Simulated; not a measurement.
# YPO4 (Xenotime-(Y)): the cost of one run

Method: DFT PBE, scalar-relativistic, plane waves, PAW.

1 further run of the same task is left out (set aside as unsound or not needed).

**1. Starting point**

Symmetry: I4_1/amd, No. 141, tetragonal system. Conventional cell: a = 6.965 Å, b = 6.965 Å, c = 6.086 Å, α = 90.00°, β = 90.00°, γ = 90.00°. Y (site symmetry -4m2) is surrounded by 8 O at 2.31 to 2.40 Å. P (site symmetry -4m2) has 4 O at 1.58 Å as nearest neighbours. O (site symmetry m) is surrounded by 1 P at 1.58 Å.

Structure file:

```
CELL_PARAMETERS angstrom
-3.48270 3.48270 3.04297
3.48270 -3.48270 3.04297
3.48270 3.48270 -3.04297
ATOMIC_POSITIONS crystal
Y 0.75000 0.25000 0.50000
Y 0.00000 0.00000 0.00000
P 0.50000 0.50000 0.00000
P 0.25000 0.75000 0.50000
O 0.16092 0.33768 0.82324
O 0.08768 0.76443 0.67676
O 0.51443 0.33768 0.17676
O 0.08768 0.41092 0.32324
O 0.58908 0.91232 0.67676
O 0.66232 0.83908 0.17676
O 0.23557 0.91232 0.32324
O 0.66232 0.48557 0.82324
```

It is the result of an earlier relaxation at this level (volume 12.30 Å³/atom; gap on the mesh: 5.67 eV).

**2. Elastic constants, atoms relaxed**

Contents of input.yaml:

```yaml
crystal:
  lattice:
    - [-3.4827021421, 3.4827021421, 3.0429733727]
    - [3.4827021421, -3.4827021421, 3.0429733727]
    - [3.4827021421, 3.4827021421, -3.0429733727]
  atoms:
    - { symbol: "Y", position: [0.75, 0.25, 0.5] }
    - { symbol: "Y", position: [0.0, 0.0, 0.0] }
    - { symbol: P, position: [0.5, 0.5, 0.0] }
    - { symbol: P, position: [0.25, 0.75, 0.5] }
    - { symbol: O, position: [0.1609182353, 0.3376758529, 0.8232423824] }
    - { symbol: O, position: [0.0876758529, 0.7644334705, 0.6767576176] }
    - { symbol: O, position: [0.5144334705, 0.3376758529, 0.1767576176] }
    - { symbol: O, position: [0.0876758529, 0.4109182353, 0.3232423824] }
    - { symbol: O, position: [0.5890817647, 0.9123241471, 0.6767576176] }
    - { symbol: O, position: [0.6623241471, 0.8390817647, 0.1767576176] }
    - { symbol: O, position: [0.2355665295, 0.9123241471, 0.3232423824] }
    - { symbol: O, position: [0.6623241471, 0.4855665295, 0.8232423824] }
basis:
  ecutwfc: 240.0
kpoints:
  mp_grid: { grid: [6, 6, 6] }
hamiltonian:
  xc: pbe
scf:
  occupations: { method: fixed }
output:
  forces: true
  stress: true
  eigenvalues: true
elastic:
  mode: relaxed_ion
  stencil: two_point
```

Launch:

```console
$ dft run input.yaml --threads 1 --pin off --max-ram 2560MiB --backend cpu --events-out ev --progress --plain --runs-dir out
```

Q: Estimate wall time and peak memory on 1 thread of AMD EPYC 7R13 (Zen 3), shared host.

About 5.9 min, with a peak of 0.54 GiB.
